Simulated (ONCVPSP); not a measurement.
**Pseudopotential generation for Ca: ONCV, PBE**

Aim: build the potential from the settings below, then test how well it stands in for the atom: other configurations, scattering, ghost states and the plane-wave cutoff that it needs.

The numbers are computed with ONCVPSP 4.0.1 (PBE, scalar-relativistic, spin-unpolarised reference atom).

## Step 1: Starting point

The settings as typed:

| Property | Result |
| --- | --- |
| element | calcium (Ca, Z = 20) |
| type | optimised norm-conserving Vanderbilt (ONCV) |
| frozen core | [Ar] |
| valence charge | 2 |
| reference configuration | 4s2 |
| partial waves | 4s: rc 3.45 bohr, ncon 3, nbas 7, qcut 2.1 1/bohr, 2 projectors, debl 1.9 Ha; p scattering state at 0.07 Ha: rc 3.30 bohr, ncon 3, nbas 8, qcut 2.6 1/bohr, 2 projectors, debl 1.3 Ha; d scattering state at 0.21 Ha: rc 2.60 bohr, ncon 5, nbas 8, qcut 4.4 1/bohr, 2 projectors, debl 3.1 Ha |
| local potential | polynomial inside 2.10 bohr (lpopt 5, dvloc0 0 Ha) |
| core correction | Teter function, fcfact 1.5, rcfact 1.05 |

The outer shells as boxes (Hund's rule for the drawing; the calculation is spin-unpolarised):

```
[Ar] core
4s [↑↓]
```

## Step 2: The generation run

Ca.dat

```
# ATOM AND REFERENCE CONFIGURATION
# atsym  z   nc   nv     iexc    psfile
  Ca 20.00    5    1        4      upf
#
#   n    l    f
    1    0    2.00
    2    0    2.00
    2    1    6.00
    3    0    2.00
    3    1    6.00
    4    0    2.00
#
# PSEUDOPOTENTIAL AND OPTIMIZATION
# lmax
    2
#
#   l,   rc,      ep,       ncon, nbas, qcut
    0    3.45    0.00    3    7    2.10
    1    3.30    0.07    3    8    2.60
    2    2.60    0.21    5    8    4.40
#
# LOCAL POTENTIAL
# lloc, lpopt,  rc(5),   dvloc0
    4    5    2.10    0.00
#
# VANDERBILT-KLEINMAN-BYLANDER PROJECTORs
# l, nproj, debl
    0    2    1.90
    1    2    1.30
    2    2    3.10
#
# MODEL CORE CHARGE
# icmod, fcfact, rcfact
    3    1.50    1.05
#
# LOG DERIVATIVE ANALYSIS
# epsh1, epsh2, depsh
   -2.00    5.00    0.02
#
# OUTPUT GRID
# rlmax, drl
    6.00    0.01
#
# TEST CONFIGURATIONS
# ncnf
    4
# nvcnf
#   n    l    f
    1
    4    0    1.00
#
    1
    4    0    1.50
#
    2
    4    0    1.00
    4    1    1.00
#
    2
    4    0    0.00
    4    1    2.00
#
```

Started as:

```bash
oncvpsp.x < Ca.dat > Ca.out
```

What the program wrote to Ca.out (without the consistency checks and plot data):

```text
ONCVPSP  (Optimized Norm-Conservinng Vanderbilt PSeudopotential)
scalar-relativistic version 4.0.1

#   n    l    f        energy (Ha)
    1    0    2.00    -1.4513812E+02
    2    0    2.00    -1.5227844E+01
    2    1    6.00    -1.2301412E+01
    3    0    2.00    -1.7305906E+00
    3    1    6.00    -1.0292782E+00
    4    0    2.00    -1.3841232E-01

Reference configufation results
  iterations    22
  all-electron total energy (Ha)   -6.80325146D+02

Begin loop to  construct optimized pseudo wave functions
and semi-local pseudopoentials for all angular momenta

   Wellstate for l =  0  n =  7
     eigenvalue =   1.7616
     asymptotic potential =   2.2616
     half-point radius =  6.4622

Calculating optimized projector #   1

 for l=   0

    Fraction of norm inside rc  0.392704
    Optimizing pswf for qcut=   2.11 a_B^-1,  ecut=   2.22 Ha
    Residual kinetic energy error=  9.38D-05 Ha

    Energy error per electron        Cutoff
         Ha          eV             Ha
         0.01000     0.27211        0.74
         0.00100     0.02721        1.53
         0.00010     0.00272        2.58
         0.00001     0.00027       10.29

Calculating optimized projector #   2

 for l=   0

    Fraction of norm inside rc  0.204057
    Optimizing pswf for qcut=   2.11 a_B^-1,  ecut=   2.22 Ha
    Residual kinetic energy error=  1.41D-01 Ha

    Energy error per electron        Cutoff
         Ha          eV             Ha
         0.01000     0.27211        8.10
         0.00100     0.02721       16.45
         0.00010     0.00272       29.47
         0.00001     0.00027       63.38

WARNING wellstate: moderately localized bound state found for n= 4 l=  1
WARNING scattering state with energy  0.05000000
WARNING will be used for the first projector

   Wellstate for l =  1  n =  4
     eigenvalue =   0.0500
     asymptotic potential =   0.5500
     half-point radius =  5.2440

   Wellstate for l =  1  n =  6
     eigenvalue =   1.3500
     asymptotic potential =   1.8500
     half-point radius =  5.8933

Calculating optimized projector #   1

 for l=   1

    Fraction of norm inside rc  0.377771
    Optimizing pswf for qcut=   2.60 a_B^-1,  ecut=   3.38 Ha
    Residual kinetic energy error=  1.26D-06 Ha

    Energy error per electron        Cutoff
         Ha          eV             Ha
         0.01000     0.27211        0.94
         0.00100     0.02721        1.70
         0.00010     0.00272        2.26
         0.00001     0.00027        2.72

Calculating optimized projector #   2

 for l=   1

    Fraction of norm inside rc  0.208837
    Optimizing pswf for qcut=   2.60 a_B^-1,  ecut=   3.38 Ha
    Residual kinetic energy error=  4.47D-03 Ha

    Energy error per electron        Cutoff
         Ha          eV             Ha
         0.01000     0.27211        3.13
         0.00100     0.02721        4.43
         0.00010     0.00272        8.31
         0.00001     0.00027       22.59

WARNING wellstate: localized bound state found for n= 3 l= 2
WARNING this state with energy -0.07153622
WARNING will be used for the first projector

   Wellstate for l =  2  n =  6
     eigenvalue =   3.0285
     asymptotic potential =   3.5285
     half-point radius =  4.2235

Calculating optimized projector #   1

 for l=   2

    Fraction of norm inside rc  0.664075
    Optimizing pswf for qcut=   4.41 a_B^-1,  ecut=   9.71 Ha
    Residual kinetic energy error=  6.66D-03 Ha

    Energy error per electron        Cutoff
         Ha          eV             Ha
         0.01000     0.27211        9.24
         0.00100     0.02721       26.03
         0.00010     0.00272       32.63
         0.00001     0.00027       36.81

Calculating optimized projector #   2

 for l=   2

    Fraction of norm inside rc  0.219544
    Optimizing pswf for qcut=   4.41 a_B^-1,  ecut=   9.71 Ha
    Residual kinetic energy error=  2.25D-01 Ha

    Energy error per electron        Cutoff
         Ha          eV             Ha
         0.01000     0.27211       34.96
         0.00100     0.02721       42.34
         0.00010     0.00272       46.94
         0.00001     0.00027       55.94

Construct Vanderbilt / Kleinmman-Bylander projectors

B matrix Hermiticity error, ll=   0
   1   2    2.8380E-05

  Orthonormal projector coefficients  3.6977E+00  6.2078E-01

B matrix Hermiticity error, ll=   1
   1   2   -3.6870E-05

  Orthonormal projector coefficients  1.9128E+00  2.2477E-01

B matrix Hermiticity error, ll=   2
   1   2    4.4627E-05

  Orthonormal projector coefficients -4.4744E+00 -1.5767E+00

Model core correction analysis
  based on d2Exc/dn_idn_j

d2excae - all-electron derivatives

   -2.950312D-02

d2excps - pseudofunction derivatives with no core correction

   -3.257477D-02

rms 2nd derivative error    3.071645E-03

rmatch, rhocmatch    2.5215    0.0690

Teter function model core charge with specified parameters

d2excps - pseudofunction derivatives with core correction

   -3.163693D-02

rms 2nd derivative error    2.133813E-03

Pseudoatom total energy   -0.653072

Diagnostic tests using Vanderbilt-Kleinman-Bylander pseudopotentials
  1 or more projectors used as specified by nproj input data

   l    rcore       rmatch      e in        delta e   norm test  slope test

   0   3.4621338   3.5672517  -0.1384123   0.0000081   1.0000304   1.0006630
   0   3.4621338   3.5672517   1.7615877   0.0004221   1.0001228   1.0001228

   1   3.3003501   3.4005558   0.0500000  -0.0000137   0.9999960   0.9999960
   1   3.3003501   3.4005558   1.3500000  -0.0000633   1.0002008   1.0002008

   2   2.6135978   2.6929523  -0.0715362   0.0000001   1.0000102   1.0000091
   2   2.6135978   2.6929523   3.0284638   0.0000096   1.0000091   1.0000091

 Testing for bound ghosts
   n   l    E NL Schr. Eq   E Basis Diag.   E Cutoff

   1   0       -0.138404       -0.137565     15.57

   2   1       -0.051617       -0.043539     27.59

   3   2       -0.071536       -0.069132     50.39

 Testing for highly-localized positive-energy ghosts
       l    <radius>/rc     E Basis Diag.   E Cutoff

       0        0.328534        1.449163     15.57  WARNING - GHOST(+)

       1        0.770315        2.008136     27.59  WARNING - GHOST(+)

Test configuration 0

   n   l     f        eae           eps        diff
   1   0  2.0000 -145.13811875
   2   0  2.0000  -15.22784431
   2   1  6.0000  -12.30141192
   3   0  2.0000   -1.73059058
   3   1  6.0000   -1.02927816
   4   0  2.0000   -0.13841232   -0.13840420    8.12D-06

    Total energies and differences
      AE_ref= -6.80325146D+02  AE_tst= -6.80325146D+02  dif=  0.00D+00
      PS_ref= -6.53071832D-01  PS_tst= -6.53071832D-01  dif=  8.88D-16
      PSP excitation error= -8.88D-16

Test configuration 1

   n   l     f        eae           eps        diff
   1   0  2.0000 -145.39686498
   2   0  2.0000  -15.48531520
   2   1  6.0000  -12.55898915
   3   0  2.0000   -1.98421177
   3   1  6.0000   -1.28188040
   4   0  1.0000   -0.32947790   -0.32880511    6.73D-04

    Total energies and differences
      AE_ref= -6.80325146D+02  AE_tst= -6.80093280D+02  dif=  2.32D-01
      PS_ref= -6.53071832D-01  PS_tst= -4.21225802D-01  dif=  2.32D-01
      PSP excitation error=  1.94D-05

Test configuration 2

   n   l     f        eae           eps        diff
   1   0  2.0000 -145.26014070
   2   0  2.0000  -15.34936908
   2   1  6.0000  -12.42297836
   3   0  2.0000   -1.85062663
   3   1  6.0000   -1.14892667
   4   0  1.5000   -0.23084974   -0.23095175   -1.02D-04

    Total energies and differences
      AE_ref= -6.80325146D+02  AE_tst= -6.80233136D+02  dif=  9.20D-02
      PS_ref= -6.53071832D-01  PS_tst= -5.61027989D-01  dif=  9.20D-02
      PSP excitation error= -3.44D-05

Test configuration 3

   n   l     f        eae           eps        diff
   1   0  2.0000 -145.18940971
   2   0  2.0000  -15.27906604
   2   1  6.0000  -12.35257124
   3   0  2.0000   -1.78066564
   3   1  6.0000   -1.07865884
   4   0  1.0000   -0.16241184   -0.16195521    4.57D-04
   4   1  1.0000   -0.07134874   -0.07138459   -3.58D-05

    Total energies and differences
      AE_ref= -6.80325146D+02  AE_tst= -6.80236148D+02  dif=  8.90D-02
      PS_ref= -6.53071832D-01  PS_tst= -5.64311416D-01  dif=  8.88D-02
      PSP excitation error=  2.37D-04

Test configuration 4

psatom: WARNING lschvkbb convergence error n,l,iter=   2   1   2
ea(ii),et,emin,emax -3.918736E-01 -4.310610E-01 -4.310610E-01 -4.310610E-01
run_config: WARNING for fully non-local PS atom, stg. 2
 WARNING no output for configuration 5
```

Wall time 4 s (1 thread, shared host).

The projector energies used in the p channel were 0.050, 1.350 Ha; the program set a typed value aside. The projector energies used in the d channel were -0.072, 3.028 Ha; the program set a typed value aside.

All-electron and pseudo partial waves u(r) = r·R(r), from the program's wave files:

| r (bohr) | 4s AE | 4s PS |
| --- | --- | --- |
| 0.173 | 0.1068 | 0.0120 |
| 0.345 | 0.0924 | 0.0252 |
| 0.518 | -0.0800 | 0.0407 |
| 0.690 | -0.2047 | 0.0596 |
| 0.862 | -0.2412 | 0.0828 |
| 1.035 | -0.2057 | 0.1110 |
| 1.208 | -0.1268 | 0.1441 |
| 1.380 | -0.0289 | 0.1815 |
| 1.553 | 0.0733 | 0.2226 |
| 1.725 | 0.1693 | 0.2657 |
| 1.898 | 0.2556 | 0.3098 |
| 2.070 | 0.3291 | 0.3532 |
| 2.242 | 0.3902 | 0.3951 |
| 2.415 | 0.4398 | 0.4344 |
| 2.588 | 0.4786 | 0.4699 |
| 2.760 | 0.5078 | 0.5001 |
| 2.932 | 0.5288 | 0.5239 |
| 3.105 | 0.5425 | 0.5404 |
| 3.278 | 0.5495 | 0.5491 |
| 3.450 | 0.5506 | 0.5505 |
| 3.623 | 0.5466 | 0.5466 |
| 3.795 | 0.5383 | 0.5383 |
| 3.968 | 0.5264 | 0.5264 |
| 4.140 | 0.5116 | 0.5116 |
| 4.312 | 0.4945 | 0.4945 |
| 4.485 | 0.4755 | 0.4755 |

Densities times 4π (e/bohr³); a dash where the program caps the true core:

| r (bohr) | pseudo valence | true core | model core |
| --- | --- | --- | --- |
| 0.173 | 0.009694 | – | 0.1022 |
| 0.518 | 0.01237 | – | 0.0917 |
| 0.862 | 0.01845 | – | 0.0738 |
| 1.208 | 0.02848 | – | 0.05287 |
| 1.553 | 0.0411 | – | 0.03351 |
| 1.898 | 0.05329 | – | 0.01855 |
| 2.242 | 0.0621 | 0.1768 | 0.008816 |
| 2.588 | 0.06594 | 0.05525 | 0.003457 |
| 2.932 | 0.06386 | 0.01761 | 0.001068 |
| 3.278 | 0.05612 | 0.005673 | 0.0002276 |
| 3.623 | 0.04552 | 0.001857 | 2.37e-05 |
| 3.968 | 0.0352 | 0.0006136 | 0 |
| 4.312 | 0.0263 | 0.0002048 | 2.07e-06 |

## Step 3: Transferability, from the output's test configurations

1 test gave no usable energy difference (4s0 4p2).

The tests as a table, with energies relative to 4s2.

```csv
valence configuration,charge,ΔE all-electron (eV),error AE − PS (meV)
4s1,+1,6.309,+0.5
4s1.5,+0.5,2.504,-0.9
4s1 4p1,0,2.422,+6.4
```

## Step 4: Does it scatter like the atom?

Taken from the files of the generation run. The phase is arctan(r·R′/R) of the radial function R, unwrapped, with energies in Ha. A pole is an energy at which the radial function vanishes at the test radius. The pseudo phase is shifted by a multiple of π to meet the all-electron one at the reference energy. Levels narrower than the energy grid can be missing from the poles. Where the grid stepped over a known ghost or core level, its pole and its step of π were put in at the level's energy. The last column is the largest difference on the grid between −0.5 and +0.5 Ha.

| channel | radius (bohr) | reference (Ha) | poles AE | poles PS | window around the reference with phases within 0.05 rad (Ha) | largest difference near zero (rad) |
| --- | --- | --- | --- | --- | --- | --- |
| s | 3.50 | -0.14 | -1.73, 0.43, 2.72 | 0.40, 1.44, 2.75, 4.93 | -1.7 to 0.8 | 0.010 |
| p | 3.34 | 0.05 | -1.02, 0.87, 3.44 | 0.86, 2.07, 3.93 | -0.9 to 1.6 | 0.014 |
| d | 2.65 | -0.07 | 0.16, 2.48 | 0.16, 2.49 | below 0.6 | 0.016 |

Phases (rad) along the scan:

| E (Ha) | d AE | d PS | p AE | p PS |
| --- | --- | --- | --- | --- |
| -1.98 | 1.337 | 1.337 | 1.381 | -1.755 |
| -1.62 | 1.305 | 1.306 | 1.351 | -1.780 |
| -1.26 | 1.257 | 1.259 | 1.292 | -1.819 |
| -0.90 | 1.172 | 1.174 | -1.830 | -1.884 |
| -0.54 | 0.952 | 0.958 | -2.010 | -2.029 |
| -0.18 | -0.429 | -0.425 | -2.586 | -2.596 |
| 0.18 | -1.597 | -1.591 | -4.175 | -4.176 |
| 0.54 | -1.979 | -1.943 | -4.577 | -4.581 |
| 0.90 | -2.996 | -2.776 | -4.721 | -4.724 |
| 1.26 | -4.205 | -4.123 | -4.842 | -4.842 |
| 1.62 | -4.495 | -4.472 | -5.098 | -5.129 |
| 1.98 | -4.614 | -4.605 | -6.901 | -7.677 |
| 2.34 | -4.689 | -4.684 | -7.613 | -8.751 |
| 2.70 | -4.750 | -4.749 | -7.745 | -10.702 |
| 3.06 | -4.818 | -4.818 | -7.808 | -10.868 |
| 3.42 | -4.923 | -4.918 | -7.851 | -10.935 |
| 3.78 | -5.199 | -5.138 | -7.892 | -10.979 |
| 4.14 | -6.655 | -6.068 | -7.942 | -11.019 |
| 4.50 | -7.496 | -7.292 | -8.033 | -11.066 |
| 4.86 | -7.669 | -7.571 | -8.398 | -11.149 |

## Step 5: Convergence and ghost test

Read off the output, the cutoffs (Ha) at which the residual kinetic energy of the hardest occupied pseudo-wave falls to 1 and 0.1 mHa per electron: 1.5 Ha and 2.6 Ha.

The program's own ghost test: no bound ghost flagged; GHOST(+) flagged for s at 39.4 eV, p at 54.6 eV.

Cutoff (Ha) at which the first wave of each channel reaches a given error (Ha per electron):

```csv
error,s,p,d
1.0e-02,0.7,0.9,9.2
3.2e-03,1.2,1.4,13.6
1.0e-03,1.5,1.7,26.0
3.2e-04,1.9,2.0,30.0
1.0e-04,2.6,2.3,32.6
3.2e-05,4.4,2.5,34.5
1.0e-05,10.3,2.7,36.8
```

## Step 6: Outcome

| quantity | value |
| --- | --- |
| cutoffs for 1 and 0.1 mHa per electron, occupied waves | 1.5 Ha and 2.6 Ha |
| bound ghosts | none found |
| GHOST(+) flags | s at 39 eV, p at 55 eV |
| largest test error (AE − PS) | +6.4 meV, for 4s1 4p1 (1 test unsolved) |
| largest phase difference near zero energy, channels read | 0.016 rad |
| rms error of d²Exc/dn², without and with the model core | 3.07 and 2.13 mHa |
| projector energies reset by the program | p: 0.050, 1.350 Ha; d: -0.072, 3.028 Ha |

What this shows: By total energies transferability is good where solved: the largest error is 6.4 meV on 2.4 eV, for 4s1 4p1. Of the tests 1 gave no usable energy difference, which is a warning in itself. It counts as soft on the atom at that tolerance, with 1.5 Ha needed at the looser tolerance. That counts occupied waves only; other projectors can need more. It is free of bound ghosts as far as tested. Near zero energy the phases of the channels with partial waves agree within 0.016 rad. The program also flags highly localised states, GHOST(+) (s, p). All of this concerns the isolated atom, not yet a solid.
